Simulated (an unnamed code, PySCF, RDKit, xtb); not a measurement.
**C3H7NaO2: from the formula to a structure**

Task: start from the formula C3H7NaO2, draw up candidate structures, narrow them down in stages, and characterise the one that lies lowest at 298.15 K.

Plan: many cheap relaxations first (GFN2-xTB), then density-functional screening, relaxation at B3LYP-D3(BJ)/def2-SVP, vibrations and a final energy. The numbers are computed, not measured.

7 further runs of the same task are left out: 7 set aside as unsound or not needed.

## Step 1: Possible bonding patterns

All bonding patterns within simple valence rules are listed by program: one Lewis structure each, at most two rings and one unusual centre or charged pair. O–O, O–halogen and N–halogen bonds and N–N–N chains are not drawn. That gives 29 candidates.

c005 OCC[C@H](O)[Na]; c011 C[C@H](CO)[O][Na]; c031 CO[C@](C)(O)[Na]; c046 C[C@H](O)[C@H](O)[Na]; c109 OCCO[CH2][Na]; c135 OCCC[O][Na]; c174 C[C@@H](O)[C@H](O)[Na]; c262 OC(O)C[CH2][Na]; c264 C[C@](O)([Na])CO; c290 COCO[CH2][Na]; c292 CO[CH]([Na])OC; c324 CCO[C@H](O)[Na]; c336 C[C@H]([Na])OCO; c377 OC[CH]([Na])CO; c384 CC[C](O)(O)[Na]; c404 CO[C@H](O)[CH2][Na]; c415 C[C@H](O)C[O][Na]; c465 CO[C@H]([Na])CO; c519 CO[C@H](C)[O][Na]; c533 C[C@H](O)O[CH2][Na]; c556 CC[C@H](O)[O][Na]; c570 CC(O)(O)[CH2][Na]; c589 C[C@H]([Na])C(O)O; c648 OCOC[CH2][Na]; c732 CC(C)(O)[O][Na]; c736 OC[C@H](O)[CH2][Na]; c781 COC[C@H](O)[Na]; c785 CCOC[O][Na]; c931 COCC[O][Na].

Candidates are built by distance geometry, with a force field where one applies, in up to four conformers (letters a to d). 4 starts with atoms placed at random are added, to find patterns that the rules miss.

## Step 2: First filter: tight binding

All 87 starts are relaxed the same way. One of them, c046a (enumerated, embedded by distance geometry and UFF), in full:

Contents of start.xyz:

```xyz
13
c046a
C      0.737703    -0.593098    -0.847247
C     -0.546739     0.196938    -0.688631
C     -1.259370    -0.199179     0.536020
Na    -3.053571     1.139314     0.811093
O     -0.305759     1.597836    -0.683482
O     -1.701458    -1.503236     0.501083
H      1.303129    -0.242284    -1.757411
H      0.590207    -1.681006    -0.965622
H      1.492843    -0.395091     0.023131
H     -1.156609    -0.050789    -1.565333
H      0.263631     1.747740     0.110246
H     -0.632949    -0.102082     1.496806
H     -2.594524    -1.556041     0.992092
```

Command:

```sh
$ xtb start.xyz --gfn 2 --opt
```

The program printed (excerpt; [...] marks lines left out):

```text
* xtb version 6.7.1
[...]
          :  # basis functions                  31          :
[...]
          :  # electrons                        32          :
[...]
          :  Hamiltonian                  GFN2-xTB          :
[...]
          :  net charge                          0          :
          :  unpaired electrons                  0          :
[...]
   *** convergence criteria satisfied after 16 iterations ***
[...]
   *** GEOMETRY OPTIMIZATION CONVERGED AFTER 48 ITERATIONS ***
[...]
   *** convergence criteria satisfied after 3 iterations ***
[...]
         ::                     SUMMARY                     ::
         :::::::::::::::::::::::::::::::::::::::::::::::::::::
         :: total energy             -18.306659569931 Eh    ::
         :: gradient norm              0.000653624855 Eh/a0 ::
         :: HOMO-LUMO gap              1.922645111848 eV    ::
         ::.................................................::
         :: SCC energy               -18.462474567924 Eh    ::
         :: -> isotropic ES            0.097496956290 Eh    ::
         :: -> anisotropic ES          0.001823167822 Eh    ::
         :: -> anisotropic XC          0.002839592696 Eh    ::
         :: -> dispersion             -0.006820032981 Eh    ::
         :: repulsion energy           0.155814997992 Eh    ::
         :: add. restraining           0.000000000000 Eh    ::
         :: total charge               0.000000000000 e     ::
         :::::::::::::::::::::::::::::::::::::::::::::::::::::
[...]
        16        2.0000           -0.2806257              -7.6362 (HOMO)
        17                         -0.2099698              -5.7136 (LUMO)
[...]
          | TOTAL ENERGY              -18.306659569931 Eh   |
          | GRADIENT NORM               0.000653624855 Eh/α |
          | HOMO-LUMO GAP               1.922645111848 eV   |
           -------------------------------------------------
[...]
```

## Step 3: Distinct minima at GFN2-xTB

87 of the 87 relaxations converged; 7 ended on a minimum already found. 80 distinct structures remain, the lowest 22 here:

| label | start | SMILES after | spin | energy (kcal/mol) | note |
| --- | --- | --- | --- | --- | --- |
| c732a | drawn | [CH3][C]12([CH3])[O][Na]1[OH]2 ‡ | singlet | 0.0 | bonds changed |
| c556a | drawn | [CH3][CH2][CH]12[O][Na]1[OH]2 ‡ | singlet | 4.4 | bonds changed |
| c556b | drawn | [CH3][CH2][CH]12[O][Na]1[OH]2 ‡ | singlet | 4.6 | bonds changed |
| c519a | drawn | [CH3][O]1[Na]2[O][CH]12[CH3] ‡ | singlet | 9.3 | bonds changed |
| c785a | drawn | [CH3][CH2][O]1[CH2]2[O][Na]21 ‡ | singlet | 10.2 | bonds changed |
| c785c | drawn | [CH3][CH2][O]1[CH2]2[O][Na]21 ‡ | singlet | 11.3 | bonds changed |
| c785b | drawn | [CH3][CH2][O]1[CH2]2[O][Na]21 ‡ | singlet | 12.8 | bonds changed |
| c011c | drawn | [CH3][CH]1[CH2][OH][Na][O]1 ‡ | singlet | 19.0 | bonds changed |
| c415c | drawn | [H]1[CH2][CH]2[CH2][O][Na]13[H][O]23 ‡ | singlet | 19.4 | bonds changed |
| c415a | drawn | [CH3][CH]1[CH2][O][Na]2[H][O]12 ‡ | singlet | 20.8 | bonds changed |
| c011a | drawn | [CH3][CH]1[CH2][OH][Na][O]1 ‡ | singlet | 21.4 | bonds changed |
| c931b | drawn | [CH3][O]1[CH2][CH2][O][Na]1 ‡ | singlet | 25.1 | bonds changed |
| c011b | drawn | [CH3][CH]([CH2][OH])[O][Na] ‡ | singlet | 25.5 |  |
| c415b | drawn | C[C@H](O)C[O][Na] | singlet | 29.0 |  |
| c135c | drawn | OCCC[O][Na] | singlet | 30.3 |  |
| c135b | drawn | OCCC[O][Na] | singlet | 31.3 |  |
| c931c | drawn | COCC[O][Na] | singlet | 32.5 |  |
| c135a | drawn | [OH][CH2][CH2][CH2][O][Na] ‡ | singlet | 33.0 |  |
| c931a | drawn | COCC[O][Na] | singlet | 33.2 |  |
| c384a | drawn | [CH3][CH2][C]12[OH][Na]1[OH]2 ‡ | singlet | 37.3 | bonds changed |
| c570c | drawn | [CH3][C]12[CH2][Na]([OH]1)[OH]2 ‡ | singlet | 41.6 | bonds changed |
| c570b | drawn | [CH3][C]1([OH])[CH2][Na][OH]1 ‡ | singlet | 42.9 | bonds changed |

‡ marks the bonded skeleton alone, with all bonds drawn single: no Lewis structure was assigned that passes a check against the bond lengths.

## Step 4: Screening with a density functional

A choice of the minima (the low ones first, few conformers of a pattern, up to a cap) and the lowest that fell apart get a single point at r2SCAN-D4/def2-SVP on the tight-binding geometry, and one at HF/STO-3G for comparison. The lowest singlets are also tried as triplets at the same geometry (label ending in t). The first, c732a:

Contents of input.yaml:

```yaml
basis:
  gaussian: {orbitals: def2-SVP}
crystal:
  periodic: [false, false, false]
  atoms:
    - {symbol: C, position_ang: [0.350629, -0.110884, 1.112839]}
    - {symbol: C, position_ang: [-0.052582, -0.378155, -0.352832]}
    - {symbol: C, position_ang: [0.610249, 0.660117, -1.282902]}
    - {symbol: Na, position_ang: [-1.319680, -2.285886, -1.081815]}
    - {symbol: O, position_ang: [0.604474, -1.720078, -0.713843]}
    - {symbol: O, position_ang: [-1.338840, -0.502318, -0.532092]}
    - {symbol: H, position_ang: [-0.044638, -0.909395, 1.738695]}
    - {symbol: H, position_ang: [-0.099837, 0.826163, 1.422100]}
    - {symbol: H, position_ang: [1.430698, -0.050154, 1.229190]}
    - {symbol: H, position_ang: [0.401313, 0.391684, -2.316933]}
    - {symbol: H, position_ang: [0.165453, 1.628292, -1.079946]}
    - {symbol: H, position_ang: [1.685258, 0.714090, -1.124703]}
    - {symbol: H, position_ang: [1.548775, -1.589300, -0.567274]}
hamiltonian: {xc: r2scan, dispersion: d4}
scf: {lower_state_search: "off"}
```

Command:

```sh
$ dft run input.yaml --threads 2 --pin off --max-ram 4350MiB --events-out events.jsonl --progress --plain --runs-dir runs
```

The program printed (excerpt; [...] marks lines left out):

```text
Warning: RAYON_NUM_THREADS=2 ignored (pool sized by the plan → 2); use --threads N
Functional definition: r2SCAN
  name "r2SCAN"
[...]
1341 factors; their error is unknown
[...]
mean field -11724.48550089 eV, -430.8668950161 hartree, gradient 8.3e-6 eV, S^2 0.000000; 0 other end points of the search recorded, 0 dependent functions left out
reference -11724.48551941 eV, -430.8668956965 hartree; 26, 26 occupied and 94, 94 virtual orbitals, 1341 factors
Total energy: -11724.55379231 eV, -430.8694046793 hartree
Checks for a lower state left out: stability, starts, cluster_reference, orbital_swaps, neighbouring_geometries, increment
```

It took 1.9 s on 2 threads of Intel Xeon Platinum 8488C (Sapphire Rapids), shared host.

Relative energies in kcal/mol, each column from its lowest structure that stays in one piece:

| label | SMILES | spin | GFN2-xTB | HF/STO-3G | r2SCAN-D4/def2-SVP |
| --- | --- | --- | --- | --- | --- |
| c732a | [CH3][C]12([CH3])[O][Na]1[OH]2 ‡ | singlet | 0.0 | 0.0 | 0.0 |
| c556b | [CH3][CH2][CH]12[O][Na]1[OH]2 ‡ | singlet | 4.6 | 3.2 | 3.7 |
| c556a | [CH3][CH2][CH]12[O][Na]1[OH]2 ‡ | singlet | 4.4 | 4.2 | 4.4 |
| c785a | [CH3][CH2][O]1[CH2]2[O][Na]21 ‡ | singlet | 10.2 | 0.2 | 14.7 |
| c785c | [CH3][CH2][O]1[CH2]2[O][Na]21 ‡ | singlet | 11.3 | 1.5 | 15.8 |
| c519a | [CH3][O]1[Na]2[O][CH]12[CH3] ‡ | singlet | 9.3 | 2.5 | 16.1 |
| c011c | [CH3][CH]1[CH2][OH][Na][O]1 ‡ | singlet | 19.0 | 11.6 | 18.4 |
| c785b | [CH3][CH2][O]1[CH2]2[O][Na]21 ‡ | singlet | 12.8 | 3.1 | 19.2 |
| c011a | [CH3][CH]1[CH2][OH][Na][O]1 ‡ | singlet | 21.4 | 11.1 | 20.3 |
| c415a | [CH3][CH]1[CH2][O][Na]2[H][O]12 ‡ | singlet | 20.8 | 13.8 | 20.6 |
| c415c | [H]1[CH2][CH]2[CH2][O][Na]13[H][O]23 ‡ | singlet | 19.4 | 11.6 | 23.3 |
| c732at | [CH3][C]12([CH3])[O][Na]1[OH]2 ‡ | triplet | – | – | 92.6 |
| c556bt | [CH3][CH2][CH]12[O][Na]1[OH]2 ‡ | triplet | – | – | 96.3 |
| c059 | [H]1[CH]23[C]4[OH][Na]125[OH][CH]435.[H][H] ‡ | singlet | 90.4 | 105.9 | 113.7 |

‡ marks the bonded skeleton alone, with all bonds drawn single: no Lewis structure was assigned that passes a check against the bond lengths.

## Step 5: Relaxing the best candidates

6 candidates are relaxed at B3LYP-D3(BJ)/def2-SVP (chosen among the lowest in one piece). The first, c732a:

Changes to input.yaml since step 4:

```diff
@@ -18,3 +18,4 @@
     - {symbol: H, position_ang: [1.548775, -1.589300, -0.567274]}
-hamiltonian: {xc: r2scan, dispersion: d4}
-scf: {lower_state_search: "off"}
+hamiltonian: {xc: {name: B3LYP}, dispersion: d3bj}
+scf: {lower_state_search: off}
+relax: {f_tol: 0.003}
```

Command:

```sh
$ dft run input.yaml --threads 2 --pin off --max-ram 4350MiB --events-out events.jsonl --progress --plain --runs-dir runs
```

The program printed (excerpt; [...] marks lines left out):

```text
Warning: RAYON_NUM_THREADS=2 ignored (pool sized by the plan → 2); use --threads N
[...]
Functional definition: B3LYP
  name "B3LYP"
[...]
1318 factors; integrals over basis functions are off by at most 3.3e-4 eV
[...]
mean field -11729.62865573 eV, -431.0559024703 hartree, gradient 6.3e-6 eV, S^2 0.000000; 0 other end points of the search recorded, 0 dependent functions left out
[...]
Atom 9 at     0.363399     0.414231    -2.325485 Å, force     0.000136     0.000290    -0.000315 eV/Å
Atom 10 at     0.198353     1.685251    -1.087481 Å, force    -0.000154    -0.000227     0.000028 eV/Å
Atom 11 at     1.703622     0.727644    -1.174136 Å, force    -0.000425    -0.000120    -0.000009 eV/Å
Atom 12 at     1.575834    -1.676917    -0.590781 Å, force     0.000492     0.000264     0.000165 eV/Å
Dipole moment:    -0.060155    -1.054761    -0.343689 e Å
Checks for a lower state left out: stability, starts, cluster_reference, orbital_swaps, neighbouring_geometries, increment
```

It took 26 s on 2 threads of Intel Xeon Platinum 8488C (Sapphire Rapids), shared host.

Energy change by step (eV): 0.0000, -0.2139, -0.3391, 0.2328, -0.3440, -0.2333, -0.3447, -0.3466, -0.3467, -0.3468, -0.3468.

After the run. Bond lengths: C1–C2 1.539 Å, C2–C3 1.539 Å, Na4–O5 2.150 Å, C2–O6 1.307 Å, Na4–O6 2.080 Å, C1–H7 1.100 Å, C1–H8 1.101 Å, C1–H9 1.104 Å, C3–H10 1.100 Å, C3–H11 1.101 Å, C3–H12 1.104 Å, O5–H13 0.966 Å. Some angles: C1–C2–C3 112.0°, C1–C2–O6 114.5°, C3–C2–O6 114.5°, O5–Na4–O6 66.9°, C2–O6–Na4 99.1°, C2–C1–H7 109.2°, C2–C1–H8 108.9°, C2–C1–H9 113.3°, C2–C3–H10 109.2°, C2–C3–H11 108.9°.

## Step 6: The relaxed candidates

| label | spin | r2SCAN-D4/def2-SVP (kcal/mol) | B3LYP-D3(BJ)/def2-SVP, relaxed (kcal/mol) | time | note |
| --- | --- | --- | --- | --- | --- |
| c732a | singlet | 0.0 | 0.0 | 26 s | rearranged to [CH3][C]1([CH3])[O][Na][OH]1 ‡ |
| c556b | singlet | 3.7 | 3.4 | 35 s | rearranged to [CH3][CH2][CH]1[O][Na][OH]1 ‡ |
| c556a | singlet | 4.4 | 3.8 | 34 s | rearranged to [CH3][CH2][CH]1[O][Na][OH]1 ‡ |
| c519a | singlet | 16.1 | 11.4 | 67 s | rearranged to [CH3][CH]1[O][Na][O]1[CH3] ‡ |
| c785a | singlet | 14.7 | 13.7 | 32 s | rearranged to [CH3][CH2][O]1[CH2][O][Na]1 ‡ |
| c785c | singlet | 15.8 | 14.4 | 31 s | rearranged to [CH3][CH2][O]1[CH2][O][Na]1 ‡ |

‡ marks the bonded skeleton alone, with all bonds drawn single: no Lewis structure was assigned that passes a check against the bond lengths.

c732a: Bond lengths: C1–C2 1.539 Å, C2–C3 1.539 Å, Na4–O5 2.150 Å, C2–O6 1.307 Å, Na4–O6 2.080 Å, C1–H7 1.100 Å, C1–H8 1.101 Å, C1–H9 1.104 Å, C3–H10 1.100 Å, C3–H11 1.101 Å, C3–H12 1.104 Å, O5–H13 0.966 Å. Some angles: C1–C2–C3 112.0°, C1–C2–O6 114.5°, C3–C2–O6 114.5°, O5–Na4–O6 66.9°, C2–O6–Na4 99.1°, C2–C1–H7 109.2°, C2–C1–H8 108.9°, C2–C1–H9 113.3°, C2–C3–H10 109.2°, C2–C3–H11 108.9°.

c556b: Bond lengths: C1–C2 1.526 Å, C2–C3 1.537 Å, Na4–O5 2.163 Å, C3–O6 1.306 Å, Na4–O6 2.084 Å, C1–H7 1.100 Å, C1–H8 1.104 Å, C1–H9 1.102 Å, C2–H10 1.107 Å, C2–H11 1.104 Å, C3–H12 1.126 Å, O5–H13 0.967 Å. Some angles: C1–C2–C3 111.3°, C2–C3–O6 115.6°, O5–Na4–O6 66.2°, C3–O6–Na4 98.5°, C1–C2–H10 110.4°, C1–C2–H11 110.3°, C3–C2–H10 110.1°, C3–C2–H11 107.4°, C2–C1–H7 109.4°, C2–C1–H8 111.1°.

c556a: Bond lengths: C1–C2 1.526 Å, C2–C3 1.535 Å, Na4–O5 2.162 Å, C3–O6 1.301 Å, Na4–O6 2.082 Å, C1–H7 1.104 Å, C1–H8 1.102 Å, C1–H9 1.103 Å, C2–H10 1.104 Å, C2–H11 1.104 Å, C3–H12 1.127 Å, O5–H13 0.966 Å. Some angles: C1–C2–C3 115.4°, C2–C3–O6 115.7°, O5–Na4–O6 66.6°, C3–O6–Na4 98.6°, C1–C2–H10 110.3°, C1–C2–H11 110.9°, C3–C2–H10 106.0°, C3–C2–H11 107.2°, C2–C1–H7 111.3°, C2–C1–H8 111.9°.

c519a: Bond lengths: C2–C3 1.529 Å, C1–O5 1.397 Å, Na4–O5 2.170 Å, C2–O6 1.298 Å, Na4–O6 2.078 Å, C1–H7 1.108 Å, C1–H8 1.104 Å, C1–H9 1.109 Å, C2–H10 1.125 Å, C3–H11 1.102 Å, C3–H12 1.101 Å, C3–H13 1.102 Å. Some angles: C3–C2–O6 115.8°, C1–O5–Na4 153.9°, O5–Na4–O6 66.9°, C2–O6–Na4 99.1°, C2–C3–H11 113.3°, C2–C3–H12 108.5°, C2–C3–H13 109.5°, C3–C2–H10 109.9°, O6–C2–H10 116.2°, O5–C1–H7 112.8°.

## Step 7: Vibrations and thermal terms

The lowest few in one piece go on as finalists (c519a, c785a, c785c drop out). Harmonic vibrations at B3LYP-D3(BJ)/def2-SVP test each finalist and give the zero-point energy and the thermal terms. The first, c732a:

Contents of input.yaml:

```yaml
crystal:
  periodic: [false, false, false]
  atoms:
    - {symbol: C, position_ang: [0.346452, -0.091510, 1.130548]}
    - {symbol: C, position_ang: [-0.060789, -0.325780, -0.334668]}
    - {symbol: C, position_ang: [0.606800, 0.682017, -1.286637]}
    - {symbol: Na, position_ang: [-1.351078, -2.459268, -1.155888]}
    - {symbol: O, position_ang: [0.617979, -1.720710, -0.707935]}
    - {symbol: O, position_ang: [-1.345409, -0.478375, -0.521857]}
    - {symbol: H, position_ang: [-0.076355, -0.891747, 1.755862]}
    - {symbol: H, position_ang: [-0.076897, 0.867054, 1.469521]}
    - {symbol: H, position_ang: [1.439361, -0.057712, 1.279420]}
    - {symbol: H, position_ang: [0.363399, 0.414231, -2.325485]}
    - {symbol: H, position_ang: [0.198353, 1.685251, -1.087481]}
    - {symbol: H, position_ang: [1.703622, 0.727644, -1.174136]}
    - {symbol: H, position_ang: [1.575834, -1.676917, -0.590781]}
basis:
  gaussian: {orbitals: def2-SVP}
hamiltonian: {xc: {name: B3LYP}, dispersion: d3bj}
scf: {lower_state_search: off}
phonons: {}
```

Command:

```sh
$ dft run input.yaml --threads 2 --pin off --max-ram 4350MiB --events-out events.jsonl --progress --plain --runs-dir runs
```

The program printed (excerpt; [...] marks lines left out):

```text
Warning: RAYON_NUM_THREADS=2 ignored (pool sized by the plan → 2); use --threads N
[... 2 set-up lines as earlier in the session ...]
[...]
1316 factors; integrals over basis functions are off by at most 3.7e-4 eV
[...]
mean field -11729.99070904 eV, -431.0692076841 hartree, gradient 4.9e-6 eV, S^2 0.000000; 0 other end points of the search recorded, 0 dependent functions left out
[...]
Atom 12 at     1.575834    -1.676917    -0.590781 Å, force     0.000515     0.000226     0.000141 eV/Å
Dipole moment:    -0.060155    -1.054759    -0.343687 e Å
Vibrations: 77.54 227.46 241.63 251.78 269.20 324.07 343.69 392.83 447.97 492.30 521.49 608.66 807.12 883.45 972.18 1030.63 1059.29 1109.83 1208.48 1367.65 1371.16 1400.81 1438.16 1452.39 1457.03 1473.46 3015.27 3022.66 3099.24 3107.23 3125.40 3128.00 3828.87 cm⁻¹, zero-point energy 2.700184 eV
Checks for a lower state left out: stability, starts, cluster_reference, orbital_swaps, neighbouring_geometries, increment
```

It took 3.2 min on 2 threads of Intel Xeon Platinum 8488C (Sapphire Rapids), shared host.

## Step 8: Thermal terms of the finalists

At 298.15 K and 1 atm, ideal gas, rigid rotor and harmonic oscillator:

| label | SMILES | spin | point group | lowest mode (cm⁻¹) | zero-point (kcal/mol) | G − E (kcal/mol) |
| --- | --- | --- | --- | --- | --- | --- |
| c732a | [CH3][C]1([CH3])[O][Na][OH]1 ‡ | singlet | Cs | 78 | 62.3 | 42.6 |
| c556b | [CH3][CH2][CH]1[O][Na][OH]1 ‡ | singlet | C1 | 75 | 63.0 | 42.6 |
| c556a | [CH3][CH2][CH]1[O][Na][OH]1 ‡ | singlet | C1 | 77 | 62.9 | 42.5 |

Chiral structures get −RT ln 2 for their mirror image.

‡ marks the bonded skeleton alone, with all bonds drawn single: no Lewis structure was assigned that passes a check against the bond lengths.

## Step 9: The final energy

Each finalist gets a single point at CCSD(T)/def2-SVP + MP2/def2-TZVPP - MP2/def2-SVP.

c732a, CCSD(T)/def2-SVP:

Changes to input.yaml since step 7:

```diff
@@ -18,4 +18,2 @@
   gaussian: {orbitals: def2-SVP}
-hamiltonian: {xc: {name: B3LYP}, dispersion: d3bj}
-scf: {lower_state_search: off}
-phonons: {}
+correlation: {method: ccsd_t, frozen_orbitals: {C: 1, O: 1, Na: 1, H: 0}}
```

Command:

```sh
$ dft run input.yaml --threads 2 --pin off --max-ram 4350MiB --events-out events.jsonl --progress --plain --runs-dir runs
```

The program printed (excerpt; [...] marks lines left out):

```text
Warning: RAYON_NUM_THREADS=2 ignored (pool sized by the plan → 2); use --threads N
Functional definition: HF
  name "HF"
[...]
1198 factors; integrals over basis functions are off by at most 1.1e-3 eV
[...]
mean field -11674.48169251 eV, -429.0292889519 hartree, gradient 3.0e-6 eV, S^2 0.000000; 0 other end points of the search recorded, 0 dependent functions left out
6 core orbitals not correlated: weight in the atoms' cores, before any rotation towards them, 1.000 or more for the frozen orbitals, at most 0.000 for the correlated occupied ones
reference -11674.48169251 eV, -429.0292889519 hartree; 20, 20 occupied and 94, 94 virtual orbitals, 1198 factors
second order -22.23490944 eV of doubles, -0.00000000 eV of singles
cycle   1  -22.68898223 eV  change   -4.5e-1 eV  update   1.2e-1
[...]
cycle  11  -23.40899506 eV  change    4.2e-5 eV  update   1.4e-5
perturbative correction -0.67425837 eV, -0.0247785382 hartree
Total energy: -11698.56494595 eV, -429.9143321914 hartree
```

Run time: 21 s. Hardware: 2 threads of Intel Xeon Platinum 8488C (Sapphire Rapids), shared host; peak memory 0.83 GiB.

## Step 10: c732a at MP2/def2-TZVPP

Changes to input.yaml since step 9:

```diff
@@ -17,3 +17,6 @@
 basis:
-  gaussian: {orbitals: def2-SVP}
-correlation: {method: ccsd_t, frozen_orbitals: {C: 1, O: 1, Na: 1, H: 0}}
+  gaussian:
+    orbitals: def2-TZVPP
+correlation:
+  method: mp2
+  frozen_orbitals: {C: 1, O: 1, Na: 1, H: 0}
```

Command:

```sh
$ dft run input.yaml --threads 2 --pin off --max-ram 4350MiB --events-out events.jsonl --progress --plain --runs-dir runs
```

The program printed (excerpt; [...] marks lines left out):

```text
Warning: RAYON_NUM_THREADS=2 ignored (pool sized by the plan → 2); use --threads N
[... 2 set-up lines as earlier in the session ...]
[...]
1811 factors; integrals over basis functions are off by at most 1.1e-3 eV
[...]
mean field -11684.52316210 eV, -429.3983061529 hartree, gradient 7.9e-6 eV, S^2 0.000000; 0 other end points of the search recorded, 0 dependent functions left out
6 core orbitals not correlated: weight in the atoms' cores, before any rotation towards them, 1.000 or more for the frozen orbitals, at most 0.000 for the correlated occupied ones
reference -11684.52316210 eV, -429.3983061529 hartree; 20, 20 occupied and 259, 259 virtual orbitals, 1811 factors
second order -32.29247397 eV of doubles, -0.00000000 eV of singles
Total energy: -11716.81563606 eV, -430.5850326825 hartree
```

Wall time 7.8 s (2 threads of Intel Xeon Platinum 8488C (Sapphire Rapids), shared host); peak memory 0.9 GiB.

[end of part 1 of 2]
